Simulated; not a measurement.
# CuI: the potential curve near its minimum, part 2 of 2

Wanted for CuI: the potential curve near its minimum.

Gaussian bases.

### Step 23. Bond length 2.1847 Å, r2SCAN-D4/def2-QZVPP

input.yaml reads:

```yaml
crystal:
  periodic: [false, false, false]
  atoms:
    - { symbol: Cu, position_ang: [0.0, 0.0, 0.0] }
    - { symbol: I, position_ang: [0.0, 0.0, 2.1847] }
basis:
  gaussian: { orbitals: def2-QZVPP.json }
hamiltonian:
  xc: r2scan
  dispersion: d4
```

Started as:

```sh
dft run input.yaml --threads 4 --pin off --max-ram 10240MiB --backend cpu --events-out ev --progress --plain --runs-dir out
```

The program printed (excerpt; [...] marks lines left out):

```text
Warning: RAYON_NUM_THREADS=4 ignored (pool sized by the plan → 4); use --threads N
[...]
Functional definition: r2SCAN
[...]
949 factors; their error is unknown
[...]
mean field -52746.95207155 eV, -1938.4147354613 hartree, gradient 1.6e-5 eV, S^2 0.000000; 0 other end points of the search recorded, 0 dependent functions left out
reference -52746.95208437 eV, -1938.4147359322 hartree; 27, 27 occupied and 155, 155 virtual orbitals, 949 factors
Total energy: -52746.95923381 eV, -1938.4149986696 hartree
```

It took 2.5 s on 4 threads of Intel Xeon at 2.70GHz, shared host; peak memory 0.24 GiB.

### Step 24. Bond length 2.2678 Å, r2SCAN-D4/def2-QZVPP

input.yaml, as its differences from that of step 23:

```diff
@@ -4,3 +4,3 @@
     - { symbol: Cu, position_ang: [0.0, 0.0, 0.0] }
-    - { symbol: I, position_ang: [0.0, 0.0, 2.1847] }
+    - { symbol: I, position_ang: [0.0, 0.0, 2.2678] }
 basis:
```

Started as:

```sh
dft run input.yaml --threads 4 --pin off --max-ram 10240MiB --backend cpu --events-out ev --progress --plain --runs-dir out
```

The program printed (excerpt; [...] marks lines left out):

```text
Warning: RAYON_NUM_THREADS=4 ignored (pool sized by the plan → 4); use --threads N
[...]
[... 1 set-up line as earlier in the session ...]
[...]
949 factors; their error is unknown
[...]
mean field -52747.08460722 eV, -1938.4196060574 hartree, gradient 1.3e-5 eV, S^2 0.000000; 0 other end points of the search recorded, 0 dependent functions left out
reference -52747.08462009 eV, -1938.4196065302 hartree; 27, 27 occupied and 155, 155 virtual orbitals, 949 factors
Total energy: -52747.09176312 eV, -1938.4198690317 hartree
```

Wall time 2.5 s (4 threads of Intel Xeon at 2.70GHz, shared host); peak memory 0.24 GiB.

### Step 25. Bond length 2.3272 Å, r2SCAN-D4/def2-QZVPP

input.yaml, as its differences from that of step 24:

```diff
@@ -4,3 +4,3 @@
     - { symbol: Cu, position_ang: [0.0, 0.0, 0.0] }
-    - { symbol: I, position_ang: [0.0, 0.0, 2.2678] }
+    - { symbol: I, position_ang: [0.0, 0.0, 2.3272] }
 basis:
```

Started as:

```sh
dft run input.yaml --threads 4 --pin off --max-ram 10240MiB --backend cpu --events-out ev --progress --plain --runs-dir out
```

The program printed (excerpt; [...] marks lines left out):

```text
Warning: RAYON_NUM_THREADS=4 ignored (pool sized by the plan → 4); use --threads N
[...]
[... 1 set-up line as earlier in the session ...]
[...]
949 factors; their error is unknown
[...]
mean field -52747.11443007 eV, -1938.4207020269 hartree, gradient 1.2e-5 eV, S^2 0.000000; 0 other end points of the search recorded, 0 dependent functions left out
reference -52747.11444297 eV, -1938.4207025009 hartree; 27, 27 occupied and 155, 155 virtual orbitals, 949 factors
Total energy: -52747.12158112 eV, -1938.4209648232 hartree
```

Run time: 3.1 s. Hardware: 4 threads of Intel Xeon at 2.70GHz, shared host; peak memory 0.24 GiB.

### Step 26. Bond length 2.3747 Å, r2SCAN-D4/def2-QZVPP

input.yaml, as its differences from that of step 25:

```diff
@@ -4,3 +4,3 @@
     - { symbol: Cu, position_ang: [0.0, 0.0, 0.0] }
-    - { symbol: I, position_ang: [0.0, 0.0, 2.3272] }
+    - { symbol: I, position_ang: [0.0, 0.0, 2.3747] }
 basis:
```

Started as:

```sh
dft run input.yaml --threads 4 --pin off --max-ram 10240MiB --backend cpu --events-out ev --progress --plain --runs-dir out
```

The program printed (excerpt; [...] marks lines left out):

```text
Warning: RAYON_NUM_THREADS=4 ignored (pool sized by the plan → 4); use --threads N
[...]
[... 1 set-up line as earlier in the session ...]
[...]
949 factors; their error is unknown
[...]
mean field -52747.10857643 eV, -1938.4204869094 hartree, gradient 1.1e-5 eV, S^2 0.000000; 0 other end points of the search recorded, 0 dependent functions left out
reference -52747.10858935 eV, -1938.4204873842 hartree; 27, 27 occupied and 155, 155 virtual orbitals, 949 factors
Total energy: -52747.11572349 eV, -1938.4207495590 hartree
```

It took 2.5 s on 4 threads of Intel Xeon at 2.70GHz, shared host; peak memory 0.24 GiB.

### Step 27. Bond length 2.4341 Å, r2SCAN-D4/def2-QZVPP

input.yaml, as its differences from that of step 26:

```diff
@@ -4,3 +4,3 @@
     - { symbol: Cu, position_ang: [0.0, 0.0, 0.0] }
-    - { symbol: I, position_ang: [0.0, 0.0, 2.3747] }
+    - { symbol: I, position_ang: [0.0, 0.0, 2.4341] }
 basis:
```

Started as:

```sh
dft run input.yaml --threads 4 --pin off --max-ram 10240MiB --backend cpu --events-out ev --progress --plain --runs-dir out
```

The program printed (excerpt; [...] marks lines left out):

```text
Warning: RAYON_NUM_THREADS=4 ignored (pool sized by the plan → 4); use --threads N
[...]
[... 1 set-up line as earlier in the session ...]
[...]
949 factors; their error is unknown
[...]
mean field -52747.07206003 eV, -1938.4191449566 hartree, gradient 1.5e-5 eV, S^2 0.000000; 0 other end points of the search recorded, 0 dependent functions left out
reference -52747.07207297 eV, -1938.4191454322 hartree; 27, 27 occupied and 155, 155 virtual orbitals, 949 factors
Total energy: -52747.07920210 eV, -1938.4194074226 hartree
```

It took 2.2 s on 4 threads of Intel Xeon at 2.70GHz, shared host; peak memory 0.24 GiB.

### Step 28. Bond length 2.5053 Å, r2SCAN-D4/def2-QZVPP

input.yaml, as its differences from that of step 27:

```diff
@@ -4,3 +4,3 @@
     - { symbol: Cu, position_ang: [0.0, 0.0, 0.0] }
-    - { symbol: I, position_ang: [0.0, 0.0, 2.4341] }
+    - { symbol: I, position_ang: [0.0, 0.0, 2.5053] }
 basis:
```

Started as:

```sh
dft run input.yaml --threads 4 --pin off --max-ram 10240MiB --backend cpu --events-out ev --progress --plain --runs-dir out
```

The program printed (excerpt; [...] marks lines left out):

```text
Warning: RAYON_NUM_THREADS=4 ignored (pool sized by the plan → 4); use --threads N
[...]
[... 1 set-up line as earlier in the session ...]
[...]
949 factors; their error is unknown
[...]
mean field -52746.99548860 eV, -1938.4163310085 hartree, gradient 3.4e-5 eV, S^2 0.000000; 0 other end points of the search recorded, 0 dependent functions left out
reference -52746.99550157 eV, -1938.4163314851 hartree; 27, 27 occupied and 155, 155 virtual orbitals, 949 factors
Total energy: -52747.00262504 eV, -1938.4165932678 hartree
```

Wall time 2.7 s (4 threads of Intel Xeon at 2.70GHz, shared host); peak memory 0.24 GiB.

### Step 29. Bond length 2.5884 Å, r2SCAN-D4/def2-QZVPP

input.yaml, as its differences from that of step 28:

```diff
@@ -4,3 +4,3 @@
     - { symbol: Cu, position_ang: [0.0, 0.0, 0.0] }
-    - { symbol: I, position_ang: [0.0, 0.0, 2.5053] }
+    - { symbol: I, position_ang: [0.0, 0.0, 2.5884] }
 basis:
```

Started as:

```sh
dft run input.yaml --threads 4 --pin off --max-ram 10240MiB --backend cpu --events-out ev --progress --plain --runs-dir out
```

The program printed (excerpt; [...] marks lines left out):

```text
Warning: RAYON_NUM_THREADS=4 ignored (pool sized by the plan → 4); use --threads N
[...]
[... 1 set-up line as earlier in the session ...]
[...]
949 factors; their error is unknown
[...]
mean field -52746.87375610 eV, -1938.4118574217 hartree, gradient 4.1e-5 eV, S^2 0.000000; 0 other end points of the search recorded, 0 dependent functions left out
reference -52746.87376910 eV, -1938.4118578992 hartree; 27, 27 occupied and 155, 155 virtual orbitals, 949 factors
Total energy: -52746.88088762 eV, -1938.4121195000 hartree
```

Wall time 3 s (4 threads of Intel Xeon at 2.70GHz, shared host); peak memory 0.24 GiB.

### Step 30. Bond length 2.7071 Å, r2SCAN-D4/def2-QZVPP

input.yaml, as its differences from that of step 29:

```diff
@@ -4,3 +4,3 @@
     - { symbol: Cu, position_ang: [0.0, 0.0, 0.0] }
-    - { symbol: I, position_ang: [0.0, 0.0, 2.5884] }
+    - { symbol: I, position_ang: [0.0, 0.0, 2.7071] }
 basis:
```

Started as:

```sh
dft run input.yaml --threads 4 --pin off --max-ram 10240MiB --backend cpu --events-out ev --progress --plain --runs-dir out
```

The program printed (excerpt; [...] marks lines left out):

```text
Warning: RAYON_NUM_THREADS=4 ignored (pool sized by the plan → 4); use --threads N
[...]
[... 1 set-up line as earlier in the session ...]
[...]
949 factors; their error is unknown
[...]
mean field -52746.66192346 eV, -1938.4040727155 hartree, gradient 5.3e-5 eV, S^2 0.000000; 0 other end points of the search recorded, 0 dependent functions left out
reference -52746.66193649 eV, -1938.4040731946 hartree; 27, 27 occupied and 155, 155 virtual orbitals, 949 factors
Total energy: -52746.66905751 eV, -1938.4043348869 hartree
```

Wall time 2.8 s (4 threads of Intel Xeon at 2.70GHz, shared host); peak memory 0.23 GiB.

### Step 31. Bond length 2.0897 Å, B3LYP-D4/def2-QZVPP

input.yaml reads:

```yaml
crystal:
  periodic: [false, false, false]
  atoms:
    - { symbol: Cu, position_ang: [0.0, 0.0, 0.0] }
    - { symbol: I, position_ang: [0.0, 0.0, 2.0897] }
basis:
  gaussian: { orbitals: def2-QZVPP.json }
hamiltonian:
  xc: { name: B3LYP }
  dispersion: d4
```

Started as:

```sh
dft run input.yaml --threads 4 --pin off --max-ram 10240MiB --backend cpu --events-out ev --progress --plain --runs-dir out
```

The program printed (excerpt; [...] marks lines left out):

```text
Warning: RAYON_NUM_THREADS=4 ignored (pool sized by the plan → 4); use --threads N
[...]
Functional definition: B3LYP
[...]
1053 factors; their error is unknown
[...]
mean field -52747.77373945 eV, -1938.4449311995 hartree, gradient 5.9e-5 eV, S^2 0.000000; 0 other end points of the search recorded, 0 dependent functions left out
reference -52747.77392839 eV, -1938.4449381429 hartree; 27, 27 occupied and 155, 155 virtual orbitals, 1053 factors
Total energy: -52747.84504727 eV, -1938.4475517135 hartree
```

It took 2.6 s on 4 threads of Intel Xeon at 2.70GHz, shared host; peak memory 0.42 GiB.

### Step 32. Bond length 2.1847 Å, B3LYP-D4/def2-QZVPP

input.yaml, as its differences from that of step 31:

```diff
@@ -4,3 +4,3 @@
     - { symbol: Cu, position_ang: [0.0, 0.0, 0.0] }
-    - { symbol: I, position_ang: [0.0, 0.0, 2.0897] }
+    - { symbol: I, position_ang: [0.0, 0.0, 2.1847] }
 basis:
```

Started as:

```sh
dft run input.yaml --threads 4 --pin off --max-ram 10240MiB --backend cpu --events-out ev --progress --plain --runs-dir out
```

The program printed (excerpt; [...] marks lines left out):

```text
Warning: RAYON_NUM_THREADS=4 ignored (pool sized by the plan → 4); use --threads N
[...]
[... 1 set-up line as earlier in the session ...]
[...]
1053 factors; their error is unknown
[...]
mean field -52748.16193269 eV, -1938.4591970379 hartree, gradient 6.6e-5 eV, S^2 0.000000; 0 other end points of the search recorded, 0 dependent functions left out
reference -52748.16212309 eV, -1938.4592040350 hartree; 27, 27 occupied and 155, 155 virtual orbitals, 1053 factors
Total energy: -52748.23309689 eV, -1938.4618122740 hartree
```

Wall time 2.9 s (4 threads of Intel Xeon at 2.70GHz, shared host); peak memory 0.42 GiB.

### Step 33. Bond length 2.2678 Å, B3LYP-D4/def2-QZVPP

input.yaml, as its differences from that of step 32:

```diff
@@ -4,3 +4,3 @@
     - { symbol: Cu, position_ang: [0.0, 0.0, 0.0] }
-    - { symbol: I, position_ang: [0.0, 0.0, 2.1847] }
+    - { symbol: I, position_ang: [0.0, 0.0, 2.2678] }
 basis:
```

Started as:

```sh
dft run input.yaml --threads 4 --pin off --max-ram 10240MiB --backend cpu --events-out ev --progress --plain --runs-dir out
```

The program printed (excerpt; [...] marks lines left out):

```text
Warning: RAYON_NUM_THREADS=4 ignored (pool sized by the plan → 4); use --threads N
[...]
[... 1 set-up line as earlier in the session ...]
[...]
1053 factors; their error is unknown
[...]
mean field -52748.33912726 eV, -1938.4657088185 hartree, gradient 3.7e-5 eV, S^2 0.000000; 0 other end points of the search recorded, 0 dependent functions left out
reference -52748.33931887 eV, -1938.4657158599 hartree; 27, 27 occupied and 155, 155 virtual orbitals, 1053 factors
Total energy: -52748.41014036 eV, -1938.4683185017 hartree
```

Run time: 2.5 s. Hardware: 4 threads of Intel Xeon at 2.70GHz, shared host; peak memory 0.42 GiB.

### Step 34. Bond length 2.3272 Å, B3LYP-D4/def2-QZVPP

input.yaml, as its differences from that of step 33:

```diff
@@ -4,3 +4,3 @@
     - { symbol: Cu, position_ang: [0.0, 0.0, 0.0] }
-    - { symbol: I, position_ang: [0.0, 0.0, 2.2678] }
+    - { symbol: I, position_ang: [0.0, 0.0, 2.3272] }
 basis:
```

Started as:

```sh
dft run input.yaml --threads 4 --pin off --max-ram 10240MiB --backend cpu --events-out ev --progress --plain --runs-dir out
```

The program printed (excerpt; [...] marks lines left out):

```text
Warning: RAYON_NUM_THREADS=4 ignored (pool sized by the plan → 4); use --threads N
[...]
[... 1 set-up line as earlier in the session ...]
[...]
1053 factors; their error is unknown
[...]
mean field -52748.39830371 eV, -1938.4678835129 hartree, gradient 2.2e-5 eV, S^2 0.000000; 0 other end points of the search recorded, 0 dependent functions left out
reference -52748.39849614 eV, -1938.4678905843 hartree; 27, 27 occupied and 155, 155 virtual orbitals, 1053 factors
Total energy: -52748.46919244 eV, -1938.4704886258 hartree
```

Wall time 2.1 s (4 threads of Intel Xeon at 2.70GHz, shared host); peak memory 0.41 GiB.

### Step 35. Bond length 2.3747 Å, B3LYP-D4/def2-QZVPP

input.yaml, as its differences from that of step 34:

```diff
@@ -4,3 +4,3 @@
     - { symbol: Cu, position_ang: [0.0, 0.0, 0.0] }
-    - { symbol: I, position_ang: [0.0, 0.0, 2.3272] }
+    - { symbol: I, position_ang: [0.0, 0.0, 2.3747] }
 basis:
```

Started as:

```sh
dft run input.yaml --threads 4 --pin off --max-ram 10240MiB --backend cpu --events-out ev --progress --plain --runs-dir out
```

The program printed (excerpt; [...] marks lines left out):

```text
Warning: RAYON_NUM_THREADS=4 ignored (pool sized by the plan → 4); use --threads N
[...]
[... 1 set-up line as earlier in the session ...]
[...]
1053 factors; their error is unknown
[...]
mean field -52748.41445722 eV, -1938.4684771434 hartree, gradient 2.4e-5 eV, S^2 0.000000; 0 other end points of the search recorded, 0 dependent functions left out
reference -52748.41465027 eV, -1938.4684842378 hartree; 27, 27 occupied and 155, 155 virtual orbitals, 1053 factors
Total energy: -52748.48523609 eV, -1938.4710782188 hartree
```

Run time: 2.9 s. Hardware: 4 threads of Intel Xeon at 2.70GHz, shared host; peak memory 0.41 GiB.

### Step 36. Bond length 2.4341 Å, B3LYP-D4/def2-QZVPP

input.yaml, as its differences from that of step 35:

```diff
@@ -4,3 +4,3 @@
     - { symbol: Cu, position_ang: [0.0, 0.0, 0.0] }
-    - { symbol: I, position_ang: [0.0, 0.0, 2.3747] }
+    - { symbol: I, position_ang: [0.0, 0.0, 2.4341] }
 basis:
```

Started as:

```sh
dft run input.yaml --threads 4 --pin off --max-ram 10240MiB --backend cpu --events-out ev --progress --plain --runs-dir out
```

The program printed (excerpt; [...] marks lines left out):

```text
Warning: RAYON_NUM_THREADS=4 ignored (pool sized by the plan → 4); use --threads N
[...]
[... 1 set-up line as earlier in the session ...]
[...]
1053 factors; their error is unknown
[...]
mean field -52748.40368615 eV, -1938.4680813140 hartree, gradient 4.1e-5 eV, S^2 0.000000; 0 other end points of the search recorded, 0 dependent functions left out
reference -52748.40387995 eV, -1938.4680884359 hartree; 27, 27 occupied and 155, 155 virtual orbitals, 1053 factors
Total energy: -52748.47431444 eV, -1938.4706768555 hartree
```

Run time: 2.6 s. Hardware: 4 threads of Intel Xeon at 2.70GHz, shared host; peak memory 0.41 GiB.

### Step 37. Bond length 2.5053 Å, B3LYP-D4/def2-QZVPP

input.yaml, as its differences from that of step 36:

```diff
@@ -4,3 +4,3 @@
     - { symbol: Cu, position_ang: [0.0, 0.0, 0.0] }
-    - { symbol: I, position_ang: [0.0, 0.0, 2.4341] }
+    - { symbol: I, position_ang: [0.0, 0.0, 2.5053] }
 basis:
```

Started as:

```sh
dft run input.yaml --threads 4 --pin off --max-ram 10240MiB --backend cpu --events-out ev --progress --plain --runs-dir out
```

The program printed (excerpt; [...] marks lines left out):

```text
Warning: RAYON_NUM_THREADS=4 ignored (pool sized by the plan → 4); use --threads N
[...]
[... 1 set-up line as earlier in the session ...]
[...]
1053 factors; their error is unknown
[...]
mean field -52748.35549986 eV, -1938.4663105002 hartree, gradient 6.9e-5 eV, S^2 0.000000; 0 other end points of the search recorded, 0 dependent functions left out
reference -52748.35569451 eV, -1938.4663176536 hartree; 27, 27 occupied and 155, 155 virtual orbitals, 1053 factors
Total energy: -52748.42592940 eV, -1938.4688987380 hartree
```

It took 2.8 s on 4 threads of Intel Xeon at 2.70GHz, shared host; peak memory 0.41 GiB.

### Step 38. Bond length 2.5884 Å, B3LYP-D4/def2-QZVPP

input.yaml, as its differences from that of step 37:

```diff
@@ -4,3 +4,3 @@
     - { symbol: Cu, position_ang: [0.0, 0.0, 0.0] }
-    - { symbol: I, position_ang: [0.0, 0.0, 2.5053] }
+    - { symbol: I, position_ang: [0.0, 0.0, 2.5884] }
 basis:
```

Started as:

```sh
dft run input.yaml --threads 4 --pin off --max-ram 10240MiB --backend cpu --events-out ev --progress --plain --runs-dir out
```

The program printed (excerpt; [...] marks lines left out):

```text
Warning: RAYON_NUM_THREADS=4 ignored (pool sized by the plan → 4); use --threads N
[...]
[... 1 set-up line as earlier in the session ...]
[...]
1053 factors; their error is unknown
[...]
mean field -52748.26378525 eV, -1938.4629400505 hartree, gradient 7.3e-5 eV, S^2 0.000000; 0 other end points of the search recorded, 0 dependent functions left out
reference -52748.26398085 eV, -1938.4629472387 hartree; 27, 27 occupied and 155, 155 virtual orbitals, 1053 factors
Total energy: -52748.33396415 eV, -1938.4655190778 hartree
```

Run time: 3 s. Hardware: 4 threads of Intel Xeon at 2.70GHz, shared host; peak memory 0.41 GiB.

### Step 39. Bond length 2.7071 Å, B3LYP-D4/def2-QZVPP

input.yaml, as its differences from that of step 38:

```diff
@@ -4,3 +4,3 @@
     - { symbol: Cu, position_ang: [0.0, 0.0, 0.0] }
-    - { symbol: I, position_ang: [0.0, 0.0, 2.5884] }
+    - { symbol: I, position_ang: [0.0, 0.0, 2.7071] }
 basis:
```

Started as:

```sh
dft run input.yaml --threads 4 --pin off --max-ram 10240MiB --backend cpu --events-out ev --progress --plain --runs-dir out
```

The program printed (excerpt; [...] marks lines left out):

```text
Warning: RAYON_NUM_THREADS=4 ignored (pool sized by the plan → 4); use --threads N
[...]
[... 1 set-up line as earlier in the session ...]
[...]
1053 factors; their error is unknown
[...]
mean field -52748.08957966 eV, -1938.4565381132 hartree, gradient 7.3e-5 eV, S^2 0.000000; 0 other end points of the search recorded, 0 dependent functions left out
reference -52748.08977654 eV, -1938.4565453484 hartree; 27, 27 occupied and 155, 155 virtual orbitals, 1053 factors
Total energy: -52748.15941614 eV, -1938.4591045566 hartree
```

It took 2.5 s on 4 threads of Intel Xeon at 2.70GHz, shared host; peak memory 0.41 GiB.

### Step 40. Geometries side by side

```csv
level,Cu1–I2 (Å),rotational constants (MHz),dipole (D),CPU time
PBE0-D4/def2-TZVPP,2.3747,2130.3,4.60,16 s
```

Constants are for the commonest isotopes at the equilibrium geometry; times are CPU times of the relaxations.

### Step 41. All points

Energy above each level's lowest point, in eV:

```csv
bond length (Å),PBE0-D4/def2-QZVPP,PBE-D4/def2-QZVPP,r2SCAN-D4/def2-QZVPP,B3LYP-D4/def2-QZVPP
2.0897,0.5744,0.5521,0.4943,0.6402
2.1847,0.2110,0.1960,0.1623,0.2521
2.2678,0.0531,0.0450,0.0298,0.0751
2.3272,0.0066,0.0032,0.0000,0.0160
2.3747,0.0000,0.0000,0.0059,0.0000
2.4341,0.0221,0.0258,0.0424,0.0109
2.5053,0.0830,0.0903,0.1190,0.0593
2.5884,0.1886,0.1987,0.2407,0.1513
2.7071,0.3814,0.3922,0.4525,0.3258
```

From a polynomial through each level's points:

```csv
level,re (Å),ωe (cm⁻¹),CPU time of the points
PBE0-D4/def2-QZVPP,2.3639,255,70 s
PBE-D4/def2-QZVPP,2.3570,257,39 s
r2SCAN-D4/def2-QZVPP,2.3389,264,71 s
B3LYP-D4/def2-QZVPP,2.3836,247,74 s
```

### Step 42. Outcome

This closing draws on all 2 parts.

```
                    quantity     value
Cu1–I2 at PBE0-D4/def2-TZVPP   2.375 Å
     re, B3LYP-D4/def2-QZVPP  2.3836 Å
     ωe, B3LYP-D4/def2-QZVPP  247 cm⁻¹
```

**Reading.** The minimum moves by 0.045 Å and the harmonic frequency by 17 cm⁻¹ across the levels. Heavy atoms carry effective core potentials in def2 sets, and spin-orbit coupling is left out.
